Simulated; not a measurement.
# Dy⁴⁺ in [Xe] 4f8: an all-electron calculation

What are the levels of the dysprosium ion Dy4+, how large are its shells, and how does its energy divide?

The numbers are computed with a radial shooting solver on a logarithmic mesh, Libxc functionals (scalar-relativistic Kohn-Sham, r2SCAN, spin-polarised, spherical densities, finite nucleus; open shells are filled with parallel spins first), except any that are marked as measured or tabulated.

## 1. The system

| Item | Value |
| --- | --- |
| element | dysprosium (Z = 66) |
| charge | +4 |
| electrons | 62 |
| configuration | [Xe] 4f8 |
| nuclear rms radius | 5.2218 fm |

Outer shells as boxes (Hund's rule):

Dy⁴⁺
```
[Xe] core
4f [↑↓][↑ ][↑ ][↑ ][↑ ][↑ ][↑ ]
```

In the logs a row gives level, spin channel, occupation and eigenvalue; Etot, Ekin, Encl (electron-nucleus), Eh (Hartree) and Exc are energies, all in hartree; err is the last residual, it the number of iterations.

## 2. Self-consistent calculation

Settings of this run:

```text
Z 66
configuration [Xe] 4f8
relativity scalar-relativistic
functional r2scan,r2scan
spin polarised
nucleus finite rms 5.2218 fm
c 137.035999084
```

Launch:

```bash
$ python run_ks.py task.json out
```

This one command runs every case of the session in turn.

The log of the run:

```text
1s      1   1.0000       -1976.46966360
2s      1   1.0000        -331.61209210
2p      1   3.0000        -294.33718613
3s      1   1.0000         -75.77476193
3p      1   3.0000         -64.27343808
3d      1   5.0000         -49.46124759
4s      1   1.0000         -16.86514593
4p      1   3.0000         -13.04767593
4d      1   5.0000          -7.82468926
4f      1   7.0000          -2.11646884
5s      1   1.0000          -3.60180231
5p      1   3.0000          -2.61597022
1s      2   1.0000       -1976.46945257
2s      2   1.0000        -331.61205801
2p      2   3.0000        -294.33660838
3s      2   1.0000         -75.64990094
3p      2   3.0000         -64.14849495
3d      2   5.0000         -49.36473591
4s      2   1.0000         -16.58934811
4p      2   3.0000         -12.77295989
4d      2   5.0000          -7.55049133
4f      2   1.0000          -1.86310632
5s      2   1.0000          -3.48335974
5p      2   3.0000          -2.53266537
Etot -12154.579413578218
Ekin 13112.208938346055
Encl -29623.03008234951
Eh 4618.24448383866
Exc -262.00275341342484
err 8.650628775994289e-07
it 12
```

Run time: 0.21 s. Hardware: 1 thread of Arm Neoverse V2, shared host; peak memory 0.23 GiB.

Residual by iteration: 1.5e+01, 7.1e+00, 1.1e+00, 1.2e+00, 6.5e-02, 8.3e-03, 1.2e-03, 6.7e-04, 3.6e-05, 2.0e-05, 8.6e-07, 8.6e-07.

## 3. Shells

Sizes of the orbitals, from the radial functions (bohr):

```csv
level,occupation,energy (eV),<r>,outermost maximum (interpolated),90 % within,nodes
1s up,1,-53782,0.02112,0.0134,0.0382,0
1s down,1,-53782,0.02112,0.0134,0.0382,0
2s up,1,-9023.6,0.08976,0.0760,0.139,1
2s down,1,-9023.6,0.08975,0.0760,0.139,1
2p up,3,-8009.3,0.07947,0.0617,0.129,0
2p down,3,-8009.3,0.07946,0.0617,0.129,0
3s up,1,-2061.9,0.2343,0.215,0.344,2
3s down,1,-2058.5,0.2341,0.215,0.343,2
3p up,3,-1749.0,0.2333,0.212,0.349,1
3p down,3,-1745.6,0.2330,0.211,0.349,1
3d up,5,-1345.9,0.2123,0.173,0.330,0
3d down,5,-1343.3,0.2120,0.173,0.330,0
4s up,1,-458.92,0.5288,0.494,0.759,3
4s down,1,-451.42,0.5290,0.494,0.759,3
4p up,3,-355.05,0.5594,0.515,0.812,2
4p down,3,-347.57,0.5597,0.515,0.813,2
4d up,5,-212.92,0.6045,0.533,0.906,1
4d down,5,-205.46,0.6060,0.533,0.909,1
5s up,1,-98.010,1.240,1.13,1.77,4
5s down,1,-94.787,1.265,1.14,1.81,4
5p up,3,-71.184,1.409,1.26,2.03,3
5p down,3,-68.917,1.439,1.28,2.08,3
4f up,7,-57.592,0.7514,0.528,1.25,0
4f down,1,-50.698,0.7791,0.531,1.32,0
```

The radial density on a logarithmic grid:

```csv
r (bohr),4πr²ρ (e/bohr)
0.000759,2.985
0.00115,5.881
0.00174,11.27
0.00262,20.51
0.00398,35.52
0.00603,56.13
0.00914,77.44
0.0139,88.46
0.0208,82.98
0.0316,79.68
0.0479,104.1
0.0726,116.0
0.110,89.98
0.167,103.4
0.251,76.15
0.380,46.58
0.576,49.90
0.874,20.22
1.32,10.26
1.99,2.622
3.02,0.1144
```

Electron localisation function: r (bohr), ELF and a bar.

```
 0.000759  1.00 ##############################
  0.00115  1.00 ##############################
  0.00174  1.00 ##############################
  0.00262  1.00 ##############################
  0.00398  1.00 ##############################
  0.00603  1.00 ##############################
  0.00914  0.99 ##############################
   0.0139  0.93 ############################
   0.0208  0.61 ##################
   0.0316  0.33 ##########
   0.0479  0.61 ##################
   0.0726  0.72 ######################
    0.110  0.35 ###########
    0.167  0.64 ###################
    0.251  0.61 ##################
    0.380  0.33 ##########
    0.576  0.72 ######################
    0.874  0.34 ##########
     1.32  0.61 ##################
     1.99  0.55 ################
     3.02  0.03 #
```

Radial Coulomb (F) and exchange (G) integrals, eV:

```csv
integral,shells,value
F0,"4f, 4f",33.419
F2,"4f, 4f",16.037
F4,"4f, 4f",10.092
F6,"4f, 4f",7.269
F0,"4f, 5p",20.887
F2,"4f, 5p",7.156
G2,"4f, 5p",3.451
G4,"4f, 5p",2.738
F0,"4f, 5s",23.105
G3,"4f, 5s",4.065
```

X-ray form factor f at sin θ/λ (1/Å): 0.05: 61.44, 0.15: 57.37, 0.25: 51.14, 0.4: 41.92, 0.6: 32.86, 1: 21.79, 1.5: 15.64.

## 4. What came out

| quantity | value |
| --- | --- |
| total energy | -12154.5794 hartree |
| exchange-correlation share of it | 2.16 % |
| −T/E | 1.0788 |
| highest occupied level | 4f down, -50.698 eV |
| most extended occupied level | 5p down, <r> = 1.44 bohr |
| radius at density 0.001 e/bohr³ | 3.02 bohr |
| maxima of the radial density | 4 |
| ionisation energy, NIST | 62.1 (semi-emp.) eV |

The radial density shows 4 maxima for 5 occupied principal shells; where shells overlap, one shows as a shoulder or not at all. −T/E is 1.079: with relativity the kinetic term as defined here no longer equals −E. The top level binds by 50.698 eV, 82 % of the NIST ionisation energy of 62.1 eV; the potential of a semilocal functional falls off too fast, so its top eigenvalue is too shallow. Open shells are spherical and high-spin; term and fine-structure splittings are not resolved. Spin-orbit splitting is averaged out at the scalar-relativistic level.
